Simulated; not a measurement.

A grid of calculations on HOSe, SMILES O[Se], spin multiplicity 2, to see where the energy is lowest and how it rises around there.

The runs use an electronic-structure code; UKS SPW92 (LDA)/def2-TZVP.

## Step 1: The system as given

3 atoms, charge 0, spin multiplicity 2.

Atoms are counted from 1 here; the program's logs count them from 0.

Bond lengths: O1–Se2 1.815 Å, O1–H3 0.981 Å. Angles: Se2–O1–H3 105.6°.

Coordinates:

```xyz
3
charge 0, multiplicity 2
O    -0.2553   -0.5141   -0.1922
Se    1.1247    0.3110    0.6497
H    -0.8694    0.2030   -0.4575
```

## Step 3: The grid

- angle Se2–O1–H3 (carried through 180): 15 values from 89 to 271 °
- change of the bonds O1–Se2, O1–H3, all alike: 15 values from −0.152 to 0.234 Å

Nothing else is relaxed (all other coordinates rigid). Energies count from the relaxed molecule at the same level. Points are written as (first, second).

(The set-up runs are not shown.)

## Step 4: Point (167°, 0.179 Å)

The input, input.yaml:

```yaml
crystal:
  periodic: [false, false, false]
  atoms:
    - { symbol: O, position_ang: [-0.242829, -0.50169, -0.184126] }
    - { symbol: Se, position_ang: [1.473523, -0.604362, 0.749093] }
    - { symbol: H, position_ang: [-1.231215, -0.183525, -0.69539] }
magnetization:
  spin_polarized: true
  initial_magnetization: 1
basis:
  gaussian: { orbitals: def2-TZVP }
hamiltonian:
  xc: lda
output:
  forces: true
```

On the command line:

```sh
$ dft run input.yaml --threads 1 --pin off --max-ram 2560MiB --backend cpu --events-out ev --progress --plain --runs-dir out
```

The session goes on with these runs: all other points of the grid.

Q: Predict the outcome of this session. Wanted: lowest point; highest computed point; ⟨S²⟩.

The runs gave:

```
               quantity                                                                            value
           lowest point                                                      (102°, 0.014 Å), 1.7 kJ/mol
 highest computed point                                     (180°, 0.234 Å), 276 kJ/mol above the lowest
              ⟨S²⟩ (ħ²)  0.751 at (89°, −0.152 Å) to 0.820 at (180°, 0.234 Å); 0.751 at the lowest point
time for the whole task                                                 6.2 min on 1 thread, shared host
```

In words: The lowest computed point is at (102°, 0.014 Å), 1.7 kJ/mol from the relaxed molecule at the same level; the map holds 2 wells of about this depth. The grid is coarse, so the true minimum lies between grid points and may sit elsewhere than the lowest one. No other kind of well shows on this grid. The highest computed point, (180°, 0.234 Å), lies 276 kJ/mol above the lowest. On the interpolated surface the easiest way out of the lowest well to a well of the same energy at (258°, 0.014 Å) passes a barrier of about 110 kJ/mol. Round the minimum the valley is somewhat tilted: raising the first coordinate shifts the best value of the second coordinate downwards (coupling k₁₂/√(k₁₁k₂₂) about 0.2).

Hardware used for the timed run behind this: one thread of Arm Neoverse V2. The machine was shared, and the program was a development build.
